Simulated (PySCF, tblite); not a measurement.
# C₆H₁₃As: infrared bands, NMR shifts and electronic excitations in gas and solvents

Aim: compute the infrared bands, NMR shifts and electronic excitations of C₆H₁₃As (`C[C@@H]1CC[As](C)C1`), and see what a dielectric continuum does where one was used.

The runs use tblite 0.8.0 and PySCF 2.14.0, with density-fitted response routines of our own; the level of theory stands in each step. All values are computed, except where a source is named. Atoms count from 0, in the outputs and in this text.

## 1. Starting geometry

20 atoms, charge 0, multiplicity 1; geometry from: force field or distance geometry start.

Bonds of the start (Å): C0–C1 1.49, C1–C2 1.51, C2–C3 1.53, C3–As4 1.97, As4–C5 1.98, As4–C6 1.99, C6–C1 1.51, C0–H7 1.12, C0–H8 1.10, C0–H9 1.10, C1–H10 1.12, C2–H11 1.10, C2–H12 1.12, C3–H13 1.11, C3–H14 1.10, C5–H15 1.12, C5–H16 1.12, C5–H17 1.11, C6–H18 1.09, C6–H19 1.11.

## 2. Optimising the geometry with GFN2-xTB

Job settings and geometry (Å):

```
{"job": {"kind": "relax", "xc": "GFN2-xTB", "basis": "xTB"}, "charge": 0, "multiplicity": 1}
C     -2.230900     0.352100    -0.822900
C     -1.046300    -0.545700    -0.754200
C     -0.520300    -0.769100     0.644600
C     -0.050300     0.583300     1.178200
As     1.051500     1.093400    -0.375100
C      2.872600     0.343400    -0.226800
C      0.100800    -0.113700    -1.638700
H     -3.049000    -0.110800    -0.217000
H     -2.018400     1.347300    -0.395000
H     -2.576700     0.371300    -1.864400
H     -1.360400    -1.554800    -1.131500
H      0.300400    -1.507000     0.655200
H     -1.312800    -1.153900     1.336300
H      0.625400     0.445900     2.043500
H     -0.873400     1.297600     1.345600
H      2.740200    -0.762200    -0.301500
H      3.510400     0.684700    -1.080600
H      3.348600     0.590800     0.743700
H     -0.227000     0.432400    -2.527900
H      0.710400    -1.014400    -1.843500
```

The run is started by

```
OMP_NUM_THREADS=1 python probes_run.py task.json out
```

This one command runs all jobs of the session in turn.

The log of the run:

```text
step      E/eV     max force
  0    -593.53942    3.120
  1    -593.86343    2.030
  2    -594.06278    0.754
  3    -594.15253    0.615
  4    -594.18126    0.448
  5    -594.19519    0.403
  6    -594.20956    0.326
  7    -594.22493    0.325
  8    -594.23889    0.360
  9    -594.24841    0.311
 10    -594.25433    0.160
 11    -594.25906    0.174
 12    -594.26329    0.168
 13    -594.26739    0.156
 14    -594.27191    0.187
 15    -594.27693    0.228
 16    -594.28203    0.205
 17    -594.28637    0.143
 18    -594.28950    0.118
 19    -594.29197    0.107
 20    -594.29424    0.122
 21    -594.29610    0.108
 22    -594.29741    0.083
 23    -594.29829    0.061
 24    -594.29895    0.060
 25    -594.29945    0.051
 26    -594.29982    0.057
 27    -594.30013    0.050
 28    -594.30042    0.041
 29    -594.30071    0.036
 30    -594.30101    0.040
 31    -594.30137    0.039
 32    -594.30178    0.048
 33    -594.30223    0.049
 34    -594.30268    0.048
 35    -594.30314    0.049
 36    -594.30372    0.056
 37    -594.30448    0.071
 38    -594.30532    0.080
 39    -594.30609    0.061
 40    -594.30673    0.053
 41    -594.30730    0.058
 42    -594.30793    0.066
 43    -594.30852    0.059
 44    -594.30893    0.041
 45    -594.30918    0.037
 46    -594.30941    0.038
 47    -594.30962    0.036
 48    -594.30983    0.035
 49    -594.31002    0.034
 50    -594.31024    0.040
 51    -594.31043    0.041
 52    -594.31075    0.037
 53    -594.31102    0.046
 54    -594.31126    0.040
 55    -594.31146    0.034
 56    -594.31165    0.034
 57    -594.31182    0.029
 58    -594.31193    0.020
 59    -594.31201    0.018
 60    -594.31207    0.019
 61    -594.31213    0.022
 62    -594.31218    0.015
 63    -594.31221    0.014
 64    -594.31223    0.014
 65    -594.31226    0.017
 66    -594.31230    0.018
 67    -594.31234    0.019
 68    -594.31238    0.021
 69    -594.31243    0.020
 70    -594.31247    0.018
 71    -594.31251    0.014
 72    -594.31254    0.012
 73    -594.31256    0.009
```

Along the way: (not every step is listed)

| step | energy from step 0 (eV) | largest force (eV/Å) |
| --- | --- | --- |
| 0 | 0.0000 | 3.1205 |
| 1 | -0.3240 | 2.0304 |
| 2 | -0.5234 | 0.7539 |
| 3 | -0.6131 | 0.6152 |
| 4 | -0.6418 | 0.4475 |
| 5 | -0.6558 | 0.4027 |
| 6 | -0.6701 | 0.3263 |
| 7 | -0.6855 | 0.3247 |
| 8 | -0.6995 | 0.3600 |
| 14 | -0.7325 | 0.1868 |
| 20 | -0.7548 | 0.1215 |
| 26 | -0.7604 | 0.0567 |
| 32 | -0.7624 | 0.0477 |
| 38 | -0.7659 | 0.0799 |
| 44 | -0.7695 | 0.0407 |
| 50 | -0.7708 | 0.0396 |
| 56 | -0.7722 | 0.0338 |
| 62 | -0.7728 | 0.0153 |
| 68 | -0.7730 | 0.0212 |
| 69 | -0.7730 | 0.0196 |
| 70 | -0.7731 | 0.0181 |
| 71 | -0.7731 | 0.0145 |
| 72 | -0.7731 | 0.0122 |
| 73 | -0.7731 | 0.0087 |

Close pairs (by a distance rule), those that changed most:

| bond | before (Å) | after (Å) | change (Å) |
| --- | --- | --- | --- |
| C0–C1 | 1.488 | 1.525 | +0.037 |
| C0–H7 | 1.118 | 1.088 | -0.030 |
| C5–H16 | 1.119 | 1.089 | -0.030 |
| C5–H15 | 1.116 | 1.089 | -0.027 |
| C2–H12 | 1.120 | 1.093 | -0.027 |
| C1–H10 | 1.122 | 1.097 | -0.025 |
| C3–As4 | 1.972 | 1.991 | +0.020 |
| C5–H17 | 1.109 | 1.090 | -0.019 |

The next job starts from the end point, and lists it.

## 3. Infrared spectrum with GFN2-xTB

Job settings and geometry (Å):

```
{"job": {"kind": "ir", "xc": "GFN2-xTB", "basis": "xTB"}, "charge": 0, "multiplicity": 1}
C     -2.233840     0.323249    -0.839131
C     -1.033766    -0.616442    -0.784702
C     -0.530339    -0.807189     0.646567
C      0.073818     0.505152     1.134392
As     1.016309     1.314263    -0.421716
C      2.730536     0.351818    -0.194308
C      0.130222    -0.040429    -1.586600
H     -3.014631    -0.003273    -0.154807
H     -1.930736     1.336898    -0.571421
H     -2.648564     0.348671    -1.844889
H     -1.335625    -1.588874    -1.193271
H      0.239481    -1.584331     0.638169
H     -1.335714    -1.147542     1.302443
H      0.759616     0.343680     1.968881
H     -0.711109     1.179812     1.484403
H      2.561195    -0.689567     0.073765
H      3.305843     0.387558    -1.118803
H      3.321908     0.825262     0.588829
H     -0.221992     0.394411    -2.524565
H      0.852242    -0.822448    -1.835361
```

The log of the run:

```text
mode    cm-1     km/mol
  1      84.1      0.35
  2     145.4      0.04
  3     163.2      0.26
  4     201.6      0.59
  5     217.5      0.29
  6     275.7      0.51
  7     330.5      5.19
  8     371.1      0.24
  9     409.1      6.96
 10     520.5     36.71
 11     567.3     55.82
 12     593.6     13.45
 13     658.8      6.76
 14     755.5      2.60
 15     774.0      4.48
 16     817.1     28.23
 17     830.7     48.40
 18     858.2      5.49
 19     931.2      4.66
 20     963.2      0.88
 21    1016.5      2.94
 22    1027.8      6.08
 23    1055.3      0.85
 24    1079.1      4.45
 25    1118.8      2.55
 26    1157.9      3.67
 27    1206.0      5.26
 28    1212.2      1.82
 29    1256.3      2.39
 30    1292.8      4.67
 31    1305.1      0.67
 32    1325.1      1.04
 33    1342.1      6.33
 34    1409.7      5.25
 35    1453.4      0.36
 36    1461.7      1.30
 37    1465.7      0.94
 38    1468.7      2.13
 39    1490.8      1.34
 40    1499.6      0.25
 41    1506.1      1.39
 42    2902.9     67.61
 43    2933.6     22.01
 44    2936.0      6.30
 45    2947.0    134.22
 46    2955.2     33.17
 47    2958.4     54.87
 48    2964.9     68.39
 49    2983.9     44.48
 50    2987.0     46.82
 51    2988.5     27.07
 52    2992.0     52.55
 53    3021.9     48.30
 54    3028.5     37.09
```

The strongest bands and the atoms that carry them (share of the mass-weighted mode):

| cm⁻¹ | km/mol | atoms |
| --- | --- | --- |
| 567 | 55.8 | C5 68 %, As4 17 % |
| 831 | 48.4 | H15 25 %, H17 18 %, C6 12 %, C5 11 % |
| 2903 | 67.6 | H10 90 % |
| 2947 | 134.2 | H11 35 %, H12 19 %, H14 17 %, H13 14 % |
| 2958 | 54.9 | H18 63 %, H19 14 % |
| 2965 | 68.4 | H12 43 %, H13 19 %, H11 19 %, H14 13 % |
| 2992 | 52.5 | H16 51 %, H17 33 % |
| 3022 | 48.3 | H7 65 %, H9 26 % |

## 4. Relaxing the molecule at PBE0-D3(BJ)/def2-SVP

Job settings and geometry (Å):

```
{"job": {"xc": "PBE0", "basis": "def2-SVP", "d3": "d3bj", "grid": 1, "shake": 0.01, "kind": "geom"}, "charge": 0, "multiplicity": 1}
C     -2.213430     0.297690    -0.834950
C     -1.039440    -0.620970    -0.786860
C     -0.550540    -0.809510     0.637910
C      0.107050     0.507410     1.130870
As     1.013500     1.307580    -0.432270
C      2.726630     0.356640    -0.196690
C      0.139800    -0.042430    -1.586360
H     -2.999170     0.002180    -0.159860
H     -1.932560     1.342300    -0.552070
H     -2.651260     0.346240    -1.834870
H     -1.344490    -1.591790    -1.184450
H      0.245280    -1.583420     0.644870
H     -1.364000    -1.137330     1.292850
H      0.742930     0.346440     1.975890
H     -0.715560     1.169050     1.484660
H      2.560670    -0.675510     0.081240
H      3.307780     0.398670    -1.120860
H      3.312650     0.831100     0.594650
H     -0.224140     0.386580    -2.522270
H      0.827300    -0.815550    -1.830450
```

The log of the run:

```text
step   0  E = -2471.35664423  max force = 0.038182
step   1  E = -2471.36223169  max force = 0.006386
step   2  E = -2471.36241940  max force = 0.001277
step   3  E = -2471.36243564  max force = 0.000580
step   4  E = -2471.36244055  max force = 0.000434
optimisation converged
```

It took 2.5 min on 1 thread of Arm Neoverse N1, shared host; peak memory 0.78 GiB.

Step by step:

| step | energy from step 0 (eV) | largest force component (eV/Å) |
| --- | --- | --- |
| 0 | 0.0000 | 1.9634 |
| 1 | -0.1520 | 0.3284 |
| 2 | -0.1572 | 0.0657 |
| 3 | -0.1576 | 0.0298 |
| 4 | -0.1577 | 0.0223 |

Close pairs (by a distance rule), those that changed most:

| bond | before (Å) | after (Å) | change (Å) |
| --- | --- | --- | --- |
| C6–H19 | 1.063 | 1.100 | +0.037 |
| C0–C1 | 1.491 | 1.525 | +0.034 |
| C3–H13 | 1.070 | 1.100 | +0.030 |
| C2–C3 | 1.552 | 1.526 | -0.026 |
| C0–H7 | 1.077 | 1.101 | +0.024 |
| As4–C6 | 1.979 | 1.998 | +0.019 |
| C5–H15 | 1.082 | 1.100 | +0.019 |
| C0–H8 | 1.118 | 1.102 | -0.016 |

The next job starts from the end point, and lists it.

| at the end point | value |
| --- | --- |
| point group (found at 0.08 Å tolerance) | C1 |
| rotational constants (GHz, main isotopes) | 3.174, 1.348, 1.264 |
| dipole moment (D) | 1.22 |

## 5. Nuclear shieldings: PBE0/pcSseg-1

Job settings and geometry (Å):

```
{"job": {"kind": "nmr", "xc": "PBE0", "basis": "pcSseg-1"}, "charge": 0, "multiplicity": 1}
C     -2.214182     0.212281    -0.759703
C     -1.017693    -0.730578    -0.679550
C     -0.506068    -0.897178     0.756033
C      0.162096     0.401687     1.198504
As     1.154277     1.094287    -0.380096
C      2.784237     0.016672    -0.131407
C      0.160153    -0.215571    -1.515596
H     -3.029689    -0.117851    -0.097563
H     -1.944241     1.241012    -0.469896
H     -2.609893     0.259256    -1.785890
H     -1.335406    -1.716334    -1.063544
H      0.233118    -1.716535     0.776193
H     -1.320722    -1.194558     1.438686
H      0.850471     0.267193     2.045753
H     -0.577870     1.159401     1.498345
H      2.552699    -1.021440     0.150111
H      3.361520     0.013515    -1.067859
H      3.406828     0.474092     0.651523
H     -0.170574     0.255521    -2.453262
H      0.851941    -1.030647    -1.776515
```

With the program's defaults for keys left out, this is: GIAO PBE0/pcSseg-1 NMR shielding, non-relativistic, gas phase.

The log of the run:

```text
coarse grid: 70552 points
cycle   1  E = -2471.4488641620  dE = -3.262e-01  |g| = 8.078e-01  |ddm| = 3.991e+00
cycle   2  E = -2471.4169362963  dE =  3.193e-02  |g| = 7.661e-01  |ddm| = 9.701e-01
cycle   3  E = -2471.5132757445  dE = -9.634e-02  |g| = 1.457e-01  |ddm| = 6.902e-01
cycle   4  E = -2471.5184043005  dE = -5.129e-03  |g| = 3.930e-02  |ddm| = 1.809e-01
cycle   5  E = -2471.5187655632  dE = -3.613e-04  |g| = 9.095e-03  |ddm| = 4.045e-02
cycle   6  E = -2471.5187871245  dE = -2.156e-05  |g| = 2.031e-03  |ddm| = 1.013e-02
cycle   7  E = -2471.5187881089  dE = -9.843e-07  |g| = 6.608e-04  |ddm| = 2.635e-03
final grid: 150160 points
cycle   8  E = -2471.5188185862  dE = -1.091e-07  |g| = 8.268e-04  |ddm| = 2.880e-03
cycle   9  E = -2471.5188184472  dE =  1.390e-07  |g| = 1.098e-03  |ddm| = 1.736e-03
cycle  10  E = -2471.5188187627  dE = -3.155e-07  |g| = 8.329e-05  |ddm| = 1.010e-03
cycle  11  E = -2471.5188187644  dE = -1.734e-09  |g| = 1.257e-05  |ddm| = 8.017e-05
cycle  12  E = -2471.5188187645  dE = -2.592e-11  |g| = 4.476e-06  |ddm| = 1.725e-05
converged SCF energy = -2471.5188187645

GIAO shielding tensors (ppm)
atom      isotropic    diamagn.    paramagn.     s11        s22        s33       span
  0 C      162.688     247.183     -84.495    137.929    162.283    187.853     49.924
  1 C      144.874     246.444    -101.570    118.112    152.697    163.813     45.700
  2 C      148.085     247.308     -99.223    120.094    151.942    172.220     52.126
  3 C      158.199     248.061     -89.861    134.927    159.134    180.537     45.609
  4 As    1396.468    2873.923   -1477.454   1211.767   1424.656   1552.982    341.215
  5 C      171.270     248.842     -77.572    154.029    170.705    189.077     35.049
  6 C      145.681     248.705    -103.024    121.923    147.498    167.622     45.699
  7 H       30.688      29.181       1.507     25.615     27.697     38.753     13.139
  8 H       30.585      30.343       0.242     25.473     30.864     35.418      9.945
  9 H       30.406      28.910       1.497     25.669     27.669     37.881     12.211
 10 H       28.920      31.173      -2.253     24.665     25.823     36.274     11.609
 11 H       29.653      31.765      -2.111     24.969     27.469     36.522     11.553
 12 H       29.529      30.724      -1.195     24.310     26.992     37.284     12.974
 13 H       30.051      30.985      -0.933     24.850     27.639     37.666     12.816
 14 H       29.735      30.866      -1.131     24.805     26.800     37.600     12.795
 15 H       30.433      31.083      -0.650     24.582     29.942     36.776     12.193
 16 H       30.577      28.865       1.712     25.273     27.259     39.199     13.927
 17 H       30.598      28.930       1.668     25.143     26.797     39.852     14.709
 18 H       29.636      31.386      -1.750     24.751     27.943     36.214     11.463
 19 H       30.209      31.940      -1.731     24.459     28.941     37.229     12.771
```

Wall time 70 s (1 thread of Arm Neoverse N1, shared host); peak memory 1 GiB.

The references, computed at this level on geometries of the same kind, shield at (ppm): 1H TMS 31.27, 13C TMS 184.4, 75As AsH3 1910. Their shielding less the atom's gives the shift. The references are single molecules in the gas phase. Shifts against hydride references such as AlH4− lie on their own scale. Atoms listed in one row are averaged.

| atoms | environment | σ (ppm) | δ (ppm) |
| --- | --- | --- | --- |
| C1 | sp3 CH in a ring | 144.9 | 39.5 |
| C6 | sp3 CH2 bonded to As | 145.7 | 38.7 |
| C2 | sp3 CH2 in a ring | 148.1 | 36.3 |
| C3 | sp3 CH2 bonded to As | 158.2 | 26.2 |
| C0 | methyl carbon | 162.7 | 21.7 |
| C5 | methyl carbon bonded to As | 171.3 | 13.1 |
| H10 | hydrogen on an sp3 CH in a ring | 28.92 | 2.35 |
| H12 | hydrogen on an sp3 CH2 in a ring | 29.53 | 1.74 |
| H18 | hydrogen on an sp3 CH2 bonded to As | 29.64 | 1.63 |
| H11 | hydrogen on an sp3 CH2 in a ring | 29.65 | 1.61 |
| H14 | hydrogen on an sp3 CH2 bonded to As | 29.74 | 1.53 |
| H13 | hydrogen on an sp3 CH2 bonded to As | 30.05 | 1.22 |
| H19 | hydrogen on an sp3 CH2 bonded to As | 30.21 | 1.06 |
| H15, H16, H17 | hydrogen on a methyl carbon bonded to As | 30.54 | 0.73 |
| H7, H8, H9 | hydrogen on a methyl carbon | 30.56 | 0.71 |
| As4 | arsenic bonded to 3 C, in a 5-membered ring | 1396 | 514 |

Charges from the same density, by scheme (e):

| atoms | Mulliken | IAO | Hirshfeld | ESP fit |
| --- | --- | --- | --- | --- |
| C0 | -0.22 | -0.41 | -0.12 | -0.41 |
| C1 | -0.34 | -0.09 | -0.03 | 0.36 |
| C2 | -0.16 | -0.25 | -0.07 | -0.41 |
| C3 | -0.35 | -0.44 | -0.12 | 0.07 |
| As4 | 0.10 | 0.46 | 0.19 | -0.26 |
| C5 | -0.43 | -0.60 | -0.18 | -0.05 |
| C6 | -0.28 | -0.44 | -0.12 | -0.04 |

Mayer bond orders: C0–C1 1.02, C1–C2 1.01, C2–C3 0.99, C3–As4 1.00, As4–C5 1.02, As4–C6 0.98, C6–C1 0.99.

Ring of atoms C1, C2, C3, As4, C6: NICS(0) -7.1, NICS(1) -4.6, NICS(1)zz -5.9 ppm (means of both faces).

## 6. Ultraviolet spectrum: PBE0/def2-SVPD

Same as in step 5 but for these lines:

```diff
@@ -1,2 +1,2 @@
-{"job": {"kind": "nmr", "xc": "PBE0", "basis": "pcSseg-1"}, "charge": 0, "multiplicity": 1}
+{"job": {"kind": "uv", "xc": "PBE0", "basis": "def2-SVPD", "ip": true, "dynamic": true}, "charge": 0, "multiplicity": 1}
 C     -2.214182     0.212281    -0.759703
```

With the program's defaults for keys left out, this is: TDDFT PBE0/def2-SVPD, vertical, gas phase, core orbitals frozen in the response.

The log of the run:

```text
coarse grid: 70552 points
cycle   1  E = -2471.3030232433  dE = -2.936e-01  |g| = 4.617e-01  |ddm| = 6.674e+00
cycle   2  E = -2471.2756852326  dE =  2.734e-02  |g| = 5.687e-01  |ddm| = 1.391e+00
cycle   3  E = -2471.3568954301  dE = -8.121e-02  |g| = 5.930e-02  |ddm| = 7.897e-01
cycle   4  E = -2471.3577256014  dE = -8.302e-04  |g| = 2.509e-02  |ddm| = 1.680e-01
cycle   5  E = -2471.3578858993  dE = -1.603e-04  |g| = 7.019e-03  |ddm| = 4.773e-02
cycle   6  E = -2471.3578988844  dE = -1.299e-05  |g| = 1.689e-03  |ddm| = 1.369e-02
cycle   7  E = -2471.3578996433  dE = -7.589e-07  |g| = 3.367e-04  |ddm| = 3.814e-03
final grid: 150160 points
cycle   8  E = -2471.3579212061  dE = -3.157e-07  |g| = 4.512e-04  |ddm| = 1.742e-02
cycle   9  E = -2471.3579211635  dE =  4.252e-08  |g| = 6.047e-04  |ddm| = 1.960e-03
cycle  10  E = -2471.3579212592  dE = -9.565e-08  |g| = 5.322e-05  |ddm| = 9.463e-04
cycle  11  E = -2471.3579212598  dE = -5.975e-10  |g| = 1.784e-05  |ddm| = 1.115e-04
converged SCF energy = -2471.3579212598

Static polarisability (au): isotropic 101.682, principal 92.167 96.621 116.257

Singlet excitations
state   eV       nm        f      main configurations
  1   6.0630    204.5   0.01655   H->L 0.69, H->L+1 0.28
  2   6.1037    203.1   0.07737   H->L+1 0.67, H->L 0.29
  3   6.2215    199.3   0.09391   H->L+2 0.95
  4   6.7151    184.6   0.07041   H->L+3 0.94
  5   7.1305    173.9   0.04252   H->L+5 0.69, H->L+6 0.22
  6   7.1976    172.3   0.02682   H->L+4 0.82
  7   7.3419    168.9   0.08026   H->L+6 0.68, H->L+5 0.17
  8   7.7111    160.8   0.01703   H->L+7 0.86
  9   7.7373    160.2   0.01357   H-1->L+1 0.46, H-1->L 0.22, H-2->L+2 0.09
 10   7.7698    159.6   0.00199   H->L+8 0.86

Triplet excitations (Tamm-Dancoff, eV): 5.0699 5.2282 5.9945 6.4936
Vertical ionisation energy (delta-SCF) = 8.2912 eV
```

Run time: 4.1 min. Hardware: 1 thread of Arm Neoverse N1, shared host; peak memory 1.1 GiB.

The orbitals next to the gap, with their largest atomic shares:

| orbital | eV | atoms |
| --- | --- | --- |
| HOMO−3 | -9.08 | C2 19 %, C1 17 %, C0 17 % |
| HOMO−2 | -8.45 | C5 26 %, As4 21 %, C6 10 % |
| HOMO−1 | -8.22 | As4 25 %, C3 24 %, C6 20 % |
| HOMO | -6.41 | As4 59 %, C5 10 %, C6 9 % |
| LUMO | 0.63 | C0 10 %, C2 9 %, C6 7 % |
| LUMO+1 | 0.76 | As4 29 %, C5 17 %, C3 7 % |
| LUMO+2 | 0.87 | As4 37 %, C6 10 %, C3 10 % |

With each of the 10 states as a Gaussian band of 0.4 eV half-width at 1/e, the curve within the window shown has maxima at 200 nm (ε 7,900), 172 nm (ε 6,500) L/(mol cm). Beyond the last state computed it falls off for lack of states. The curve at chosen wavelengths:

```
 nm  ε (L/mol/cm)
154           765
157          1550
160          2641
163          3960
166          5280
169          6230
172          6539
174          6406
177          5926
180          5428
183          5154
186          5208
189          5618
192          6319
195          7121
198          7732
201          7881
204          7447
207          6499
209          5681
212          4362
215          3119
218          2087
221          1314
224           783
227           443
```

Further results of this job:

| property | computed |
| --- | --- |
| dipole moment (D) | 1.32 |
| polarisability (Å³) | 15.07 |
| HOMO–LUMO gap (eV) | 7.04 |
| −ε(HOMO) (eV) | 6.41 |
| C6 with itself (au) | 4061 |

(Continued in part 2 of 2.)
